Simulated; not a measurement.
**Monolayer of SnSe2, 108 atoms**

What do PBEsol, HSE06 and r²SCAN give for the perfect crystal in this cell, and at what cost?

Method: density functional theory, PAW datasets, plane waves.

## Step 1: The starting cell

108 atoms (36 Sn, 72 Se); a = 22.809 Å, b = 22.809 Å, c = 18.000 Å, α = 90.00°, β = 90.00°, γ = 120.00°.

The runs, in order: (2) PBEsol single point at the Γ point alone, on 1 × NVIDIA GB300 Max-Q with 8 threads of Arm Neoverse-V2; (3) HSE06 single point at the Γ point alone, on 1 × NVIDIA GB300 Max-Q with 8 threads of Arm Neoverse-V2; (4) r²SCAN single point at the Γ point alone, on 1 × NVIDIA GB300 Max-Q with 8 threads of Arm Neoverse-V2.

## Step 2: Single point with PBEsol

File in.yaml:

```yaml
crystal:
  lattice:
    - [22.808963, 0.000000, 0.000000]
    - [-11.404481, 19.753142, 0.000000]
    - [0.000000, 0.000000, 18.000000]
  atoms:
    - { symbol: Sn, position: [0.000000, 0.000000, 0.500000] }
    - { symbol: Sn, position: [0.000000, 0.166667, 0.500000] }
    - { symbol: Sn, position: [0.000000, 0.333333, 0.500000] }
    - { symbol: Sn, position: [0.000000, 0.500000, 0.500000] }
    - { symbol: Sn, position: [0.000000, 0.666667, 0.500000] }
    - { symbol: Sn, position: [0.000000, 0.833333, 0.500000] }
    - { symbol: Sn, position: [0.166667, 0.000000, 0.500000] }
    - { symbol: Sn, position: [0.166667, 0.166667, 0.500000] }
    - { symbol: Sn, position: [0.166667, 0.333333, 0.500000] }
    - { symbol: Sn, position: [0.166667, 0.500000, 0.500000] }
    - { symbol: Sn, position: [0.166667, 0.666667, 0.500000] }
    - { symbol: Sn, position: [0.166667, 0.833333, 0.500000] }
    - { symbol: Sn, position: [0.333333, 0.000000, 0.500000] }
    - { symbol: Sn, position: [0.333333, 0.166667, 0.500000] }
    - { symbol: Sn, position: [0.333333, 0.333333, 0.500000] }
    - { symbol: Sn, position: [0.333333, 0.500000, 0.500000] }
    - { symbol: Sn, position: [0.333333, 0.666667, 0.500000] }
    - { symbol: Sn, position: [0.333333, 0.833333, 0.500000] }
    - { symbol: Sn, position: [0.500000, 0.000000, 0.500000] }
    - { symbol: Sn, position: [0.500000, 0.166667, 0.500000] }
    - { symbol: Sn, position: [0.500000, 0.333333, 0.500000] }
    - { symbol: Sn, position: [0.500000, 0.500000, 0.500000] }
    - { symbol: Sn, position: [0.500000, 0.666667, 0.500000] }
    - { symbol: Sn, position: [0.500000, 0.833333, 0.500000] }
    - { symbol: Sn, position: [0.666667, 0.000000, 0.500000] }
    - { symbol: Sn, position: [0.666667, 0.166667, 0.500000] }
    - { symbol: Sn, position: [0.666667, 0.333333, 0.500000] }
    - { symbol: Sn, position: [0.666667, 0.500000, 0.500000] }
    - { symbol: Sn, position: [0.666667, 0.666667, 0.500000] }
    - { symbol: Sn, position: [0.666667, 0.833333, 0.500000] }
    - { symbol: Sn, position: [0.833333, 0.000000, 0.500000] }
    - { symbol: Sn, position: [0.833333, 0.166667, 0.500000] }
    - { symbol: Sn, position: [0.833333, 0.333333, 0.500000] }
    - { symbol: Sn, position: [0.833333, 0.500000, 0.500000] }
    - { symbol: Sn, position: [0.833333, 0.666667, 0.500000] }
    - { symbol: Sn, position: [0.833333, 0.833333, 0.500000] }
    - { symbol: Se, position: [0.055556, 0.111111, 0.588169] }
    - { symbol: Se, position: [0.055556, 0.277778, 0.588169] }
    - { symbol: Se, position: [0.055556, 0.444444, 0.588169] }
    - { symbol: Se, position: [0.055556, 0.611111, 0.588169] }
    - { symbol: Se, position: [0.055556, 0.777778, 0.588169] }
    - { symbol: Se, position: [0.055556, 0.944444, 0.588169] }
    - { symbol: Se, position: [0.222222, 0.111111, 0.588169] }
    - { symbol: Se, position: [0.222222, 0.277778, 0.588169] }
    - { symbol: Se, position: [0.222222, 0.444444, 0.588169] }
    - { symbol: Se, position: [0.222222, 0.611111, 0.588169] }
    - { symbol: Se, position: [0.222222, 0.777778, 0.588169] }
    - { symbol: Se, position: [0.222222, 0.944444, 0.588169] }
    - { symbol: Se, position: [0.388889, 0.111111, 0.588169] }
    - { symbol: Se, position: [0.388889, 0.277778, 0.588169] }
    - { symbol: Se, position: [0.388889, 0.444444, 0.588169] }
    - { symbol: Se, position: [0.388889, 0.611111, 0.588169] }
    - { symbol: Se, position: [0.388889, 0.777778, 0.588169] }
    - { symbol: Se, position: [0.388889, 0.944444, 0.588169] }
    - { symbol: Se, position: [0.555556, 0.111111, 0.588169] }
    - { symbol: Se, position: [0.555556, 0.277778, 0.588169] }
    - { symbol: Se, position: [0.555556, 0.444444, 0.588169] }
    - { symbol: Se, position: [0.555556, 0.611111, 0.588169] }
    - { symbol: Se, position: [0.555556, 0.777778, 0.588169] }
    - { symbol: Se, position: [0.555556, 0.944444, 0.588169] }
    - { symbol: Se, position: [0.722222, 0.111111, 0.588169] }
    - { symbol: Se, position: [0.722222, 0.277778, 0.588169] }
    - { symbol: Se, position: [0.722222, 0.444444, 0.588169] }
    - { symbol: Se, position: [0.722222, 0.611111, 0.588169] }
    - { symbol: Se, position: [0.722222, 0.777778, 0.588169] }
    - { symbol: Se, position: [0.722222, 0.944444, 0.588169] }
    - { symbol: Se, position: [0.888889, 0.111111, 0.588169] }
    - { symbol: Se, position: [0.888889, 0.277778, 0.588169] }
    - { symbol: Se, position: [0.888889, 0.444444, 0.588169] }
    - { symbol: Se, position: [0.888889, 0.611111, 0.588169] }
    - { symbol: Se, position: [0.888889, 0.777778, 0.588169] }
    - { symbol: Se, position: [0.888889, 0.944444, 0.588169] }
    - { symbol: Se, position: [0.111111, 0.055556, 0.411831] }
    - { symbol: Se, position: [0.111111, 0.222222, 0.411831] }
    - { symbol: Se, position: [0.111111, 0.388889, 0.411831] }
    - { symbol: Se, position: [0.111111, 0.555556, 0.411831] }
    - { symbol: Se, position: [0.111111, 0.722222, 0.411831] }
    - { symbol: Se, position: [0.111111, 0.888889, 0.411831] }
    - { symbol: Se, position: [0.277778, 0.055556, 0.411831] }
    - { symbol: Se, position: [0.277778, 0.222222, 0.411831] }
    - { symbol: Se, position: [0.277778, 0.388889, 0.411831] }
    - { symbol: Se, position: [0.277778, 0.555556, 0.411831] }
    - { symbol: Se, position: [0.277778, 0.722222, 0.411831] }
    - { symbol: Se, position: [0.277778, 0.888889, 0.411831] }
    - { symbol: Se, position: [0.444444, 0.055556, 0.411831] }
    - { symbol: Se, position: [0.444444, 0.222222, 0.411831] }
    - { symbol: Se, position: [0.444444, 0.388889, 0.411831] }
    - { symbol: Se, position: [0.444444, 0.555556, 0.411831] }
    - { symbol: Se, position: [0.444444, 0.722222, 0.411831] }
    - { symbol: Se, position: [0.444444, 0.888889, 0.411831] }
    - { symbol: Se, position: [0.611111, 0.055556, 0.411831] }
    - { symbol: Se, position: [0.611111, 0.222222, 0.411831] }
    - { symbol: Se, position: [0.611111, 0.388889, 0.411831] }
    - { symbol: Se, position: [0.611111, 0.555556, 0.411831] }
    - { symbol: Se, position: [0.611111, 0.722222, 0.411831] }
    - { symbol: Se, position: [0.611111, 0.888889, 0.411831] }
    - { symbol: Se, position: [0.777778, 0.055556, 0.411831] }
    - { symbol: Se, position: [0.777778, 0.222222, 0.411831] }
    - { symbol: Se, position: [0.777778, 0.388889, 0.411831] }
    - { symbol: Se, position: [0.777778, 0.555556, 0.411831] }
    - { symbol: Se, position: [0.777778, 0.722222, 0.411831] }
    - { symbol: Se, position: [0.777778, 0.888889, 0.411831] }
    - { symbol: Se, position: [0.944444, 0.055556, 0.411831] }
    - { symbol: Se, position: [0.944444, 0.222222, 0.411831] }
    - { symbol: Se, position: [0.944444, 0.388889, 0.411831] }
    - { symbol: Se, position: [0.944444, 0.555556, 0.411831] }
    - { symbol: Se, position: [0.944444, 0.722222, 0.411831] }
    - { symbol: Se, position: [0.944444, 0.888889, 0.411831] }
kpoints:
  mp_grid: { grid: [1, 1, 1] }
hamiltonian:
  xc: pbesol
scf:
  occupations: { method: fermi_dirac, width: 0.01 }
output:
  forces: true
  eigenvalues: true
  stress: true
  populations: true
  eigenstates: { kpoints: [[0, 0, 0]], e_range: [-6.0, 6.0], localisation: true }
```

The run is started by

```bash
dft run in.yaml --threads 8 --pin off --max-ram 118750MiB --runs-dir r --events-out ev --progress --plain --backend cuda --devices 0,
```

From the report of the run (the log itself wasn't saved):

| item | value |
| --- | --- |
| plane waves | 158473 |
| k points | 1 |
| bands | 994 |
| electrons | 1656 |
| SCF iterations | 8 |
| free energy (eV) | -604769.3446 |
| E at zero smearing (eV) | -604769.3446 |
| Fermi energy (eV) | -0.837 |
| largest force (eV/Å) | 0.009 on atom 37 |
| pressure (GPa) | 0.02 |

Wall time 34 s (1 × NVIDIA GB300 Max-Q with 8 threads of Arm Neoverse-V2, shared host); peak host memory 7.5 GiB.

Spacing of the frontier levels at the Γ point alone: 0.75 eV (-1.218 to -0.464 eV).

Frontier states and how far they spread:

| level (eV) | spin | filling | atoms sharing it | main element | its share | largest atom |
| --- | --- | --- | --- | --- | --- | --- |
| 0.00 | both | 2.00 | 56.0 | Se | 0.92 | – |
| 0.00 | both | 2.00 | 56.0 | Se | 0.92 | – |
| 0.00 | both | 2.00 | 56.0 | Se | 0.92 | – |
| 0.00 | both | 2.00 | 56.1 | Se | 0.92 | – |
| 0.00 | both | 2.00 | 56.1 | Se | 0.92 | – |
| 0.00 | both | 2.00 | 56.1 | Se | 0.92 | – |
| 0.75 | both | 0.00 | 106.1 | Se | 0.69 | – |
| 0.75 | both | 0.00 | 107.4 | Se | 0.69 | – |

Planar mean of the electrostatic potential energy along c, from the vacuum level:

(z (Å), v (eV)): (0.00, 0.00), (0.29, 0.00), (0.58, 0.00), (0.86, 0.00), (1.15, 0.00), (1.58, 0.00), (1.87, 0.00), (2.16, 0.00), (2.45, 0.00), (2.74, 0.00), (3.02, 0.00), (3.31, 0.00), (3.60, 0.00), (3.89, 0.00), (4.18, 0.00), (4.61, -0.01), (4.90, -0.02), (5.18, -0.05), (5.47, -0.12), (5.76, -0.30), (6.05, -0.71), (6.34, -1.69), (6.62, -4.19), (6.91, -6.60), (7.20, -7.63), (7.63, -8.57), (7.92, -9.35), (8.21, -10.01), (8.50, -9.22), (8.78, -7.44), (9.07, -6.82), (9.36, -8.38), (9.65, -9.77), (9.94, -9.82), (10.22, -8.92), (10.66, -7.96), (10.94, -7.21), (11.23, -5.61), (11.52, -2.72), (11.81, -1.10), (12.10, -0.46), (12.38, -0.19), (12.67, -0.08), (12.96, -0.03), (13.25, -0.01), (13.68, 0.00), (13.97, 0.00), (14.26, 0.00), (14.54, 0.00), (14.83, 0.00), (15.12, 0.00), (15.41, 0.00), (15.70, 0.00), (15.98, 0.00), (16.27, 0.00), (16.70, 0.00), (16.99, 0.00), (17.28, 0.00), (17.57, 0.00), (17.86, 0.00)

The top filled level lies 5.99 eV and the lowest empty level 5.23 eV below the vacuum level.

## Step 3: HSE06 single point

in.yaml, as its differences from that of step 2:

```diff
@@ -117,3 +117,3 @@
 hamiltonian:
-  xc: pbesol
+  xc: hse06
 scf:
@@ -123,3 +123,2 @@
   eigenvalues: true
-  stress: true
   populations: true
```

The run is started by

```bash
dft run in.yaml --threads 8 --pin off --max-ram 118750MiB --runs-dir r --events-out ev --progress --plain --backend cuda --devices 0,
```

Only the run's report was kept, not its log:

| item | value |
| --- | --- |
| plane waves | 158473 |
| k points | 1 |
| bands | 994 |
| electrons | 1656 |
| SCF iterations | 19 |
| outer exchange loops | 3 |
| free energy (eV) | -610937.8732 |
| E at zero smearing (eV) | -610937.8732 |
| Fermi energy (eV) | -0.962 |
| largest force (eV/Å) | 0.187 on atom 37 |

It took 15 min on 1 × NVIDIA GB300 Max-Q with 8 threads of Arm Neoverse-V2, shared host; peak host memory 34 GiB.

Top filled level -1.695 eV, lowest empty level -0.236 eV: 1.46 eV apart at the Γ point alone.

Frontier states and how far they spread:

| level (eV) | spin | filling | atoms sharing it | main element | its share | largest atom |
| --- | --- | --- | --- | --- | --- | --- |
| 0.00 | both | 2.00 | 56.5 | Se | 0.92 | – |
| 0.00 | both | 2.00 | 56.5 | Se | 0.92 | – |
| 0.00 | both | 2.00 | 56.5 | Se | 0.92 | – |
| 0.00 | both | 2.00 | 56.5 | Se | 0.92 | – |
| 0.00 | both | 2.00 | 56.5 | Se | 0.92 | – |
| 0.00 | both | 2.00 | 56.5 | Se | 0.92 | – |
| 1.46 | both | 0.00 | 97.8 | Se | 0.67 | – |
| 1.46 | both | 0.00 | 98.0 | Se | 0.67 | – |

The top filled level lies 6.50 eV and the lowest empty level 5.04 eV below the vacuum level.

## Step 4: r²SCAN on the same atoms

in.yaml, as its differences from that of step 3:

```diff
@@ -117,3 +117,3 @@
 hamiltonian:
-  xc: hse06
+  xc: r2scan
 scf:
```

The run is started by

```bash
dft run in.yaml --threads 8 --pin off --max-ram 118750MiB --runs-dir r --events-out ev --progress --plain --backend cuda --devices 0,
```

The program printed, cut to the lines that bear on the results:

```text
Pseudopotentials: kind: paw
Functional definition: r2SCAN
[...]
Crystal: 108 atoms, lattice volume = 8109.876 Å³
Basis set: ecut = 500 eV, 205889 PW (Γ), exchange–correlation on 720×720×540 points (64 copies of the dense FFT grid, shifted against one another)
Bands: 994, of which v1, the nominal top of the filled ones, is band 828 counted from 1 (827 counted from 0)
Symmetry: 432 space group operations
Space group: P-3m1 (ITA 164), of the structure as read, at distance tolerance 2.0e-4 Å
k-points: 1
[...]
SCF iter   1: F=—  HF=-611859.087557 eV  |F-HF|=—  |Δ(HF+E_count)|=         —  Δρ=3.58e-3  dr2=1.83e0  dr2_τ=2.58e-1  ethr=1.77e-3  ⟨swp⟩=8.0  Hψ=3968  notcnv=0  defer=34
[...]
SCF iter   8: F=-611859.722049 eV  HF=-611859.722049 eV  |F-HF|=6.52e-9  |Δ(HF+E_count)|=   3.29e-7  Δρ=4.37e-7  dr2=9.49e-9  dr2_τ=4.70e-10  ethr=6.04e-12  ⟨swp⟩=17.0  Hψ=5529  notcnv=0
[...]
NSCF: frozen V_eff on 1 k-points
SCF converged after 8 iterations
Free energy (F): -611859.722049 eV
[...]
E sigma→0 (E₀):  -611859.722049 eV
Fermi energy:    -0.926400 eV
[...]
--- Forces (eV/Å), atoms counted from 1 ---
  atom   1  Sn     0.00000000     0.00000000     0.00000000
  atom   2  Sn     0.00000000     0.00000000     0.00000000
  atom   3  Sn     0.00000000     0.00000000    -0.00000000
  atom   4  Sn     0.00000000     0.00000000     0.00000000
  atom   5  Sn     0.00000000    -0.00000000     0.00000000
  atom   6  Sn     0.00000000     0.00000000    -0.00000000
  atom   7  Sn     0.00000000     0.00000000    -0.00000000
  atom   8  Sn     0.00000000     0.00000000     0.00000000
[...]
--- Band table (eV) ---
  k-point 0: bands = [... 816 lower levels ..., "-1.6992", "-1.6992", "-1.6992", "-1.6992", "-1.5462", "-1.5462", "-1.4796", "-1.4796", "-1.4796", "-1.4796", "-1.4796", "-1.4796", "-0.3801", "-0.3801", "-0.3801", "0.1739", "0.1739", "0.1739", "0.1739", "0.1739", "0.1739", "0.5349", [...]
--- Löwdin populations: 108 sites ---
  site symbol       q [e]
     0     Sn     13.2640
     1     Sn     13.2640
[... 106 atoms left out ...]
  spilling = 0.003022 (of n_electrons = 1656.000000)
```

Run time: 47 s. Hardware: 1 × NVIDIA GB300 Max-Q with 8 threads of Arm Neoverse-V2, shared host; peak host memory 19 GiB.

At the Γ point alone the filled levels end at -1.480 eV and the empty ones begin at -0.380 eV, a spacing of 1.10 eV.

Frontier states and how far they spread:

| level (eV) | spin | filling | atoms sharing it | main element | its share | largest atom |
| --- | --- | --- | --- | --- | --- | --- |
| 0.00 | both | 2.00 | 56.3 | Se | 0.92 | – |
| 0.00 | both | 2.00 | 56.3 | Se | 0.92 | – |
| 0.00 | both | 2.00 | 56.3 | Se | 0.92 | – |
| 0.00 | both | 2.00 | 56.3 | Se | 0.92 | – |
| 0.00 | both | 2.00 | 56.3 | Se | 0.92 | – |
| 0.00 | both | 2.00 | 56.3 | Se | 0.92 | – |
| 1.10 | both | 0.00 | 94.1 | Se | 0.68 | – |
| 1.10 | both | 0.00 | 98.5 | Se | 0.68 | – |

The top filled level lies 6.28 eV and the lowest empty level 5.18 eV below the vacuum level.

## Step 5: What came out

```
 level          time  top filled to lowest empty (eV)  top filled below vacuum (eV)  energy (eV/atom)  pressure (GPa)
PBEsol    34 s (GPU)                             0.75                          5.99        -5599.7162            0.02
 HSE06  15 min (GPU)                             1.46                          6.50        -5656.8322               -
r²SCAN    47 s (GPU)                             1.10                          6.28        -5665.3678               -
```

**In words.** At the same k points, PBEsol gives a spacing 0.70 eV smaller and r²SCAN gives a spacing 0.36 eV smaller than the 1.46 eV of HSE06. The price of HSE06 is about 26 times the time of PBEsol here. Spin–orbit coupling is left out, which matters for the band edges of the heavier elements here. With one k point the spacing samples only the states that fold onto it, so it can exceed the gap over the zone.
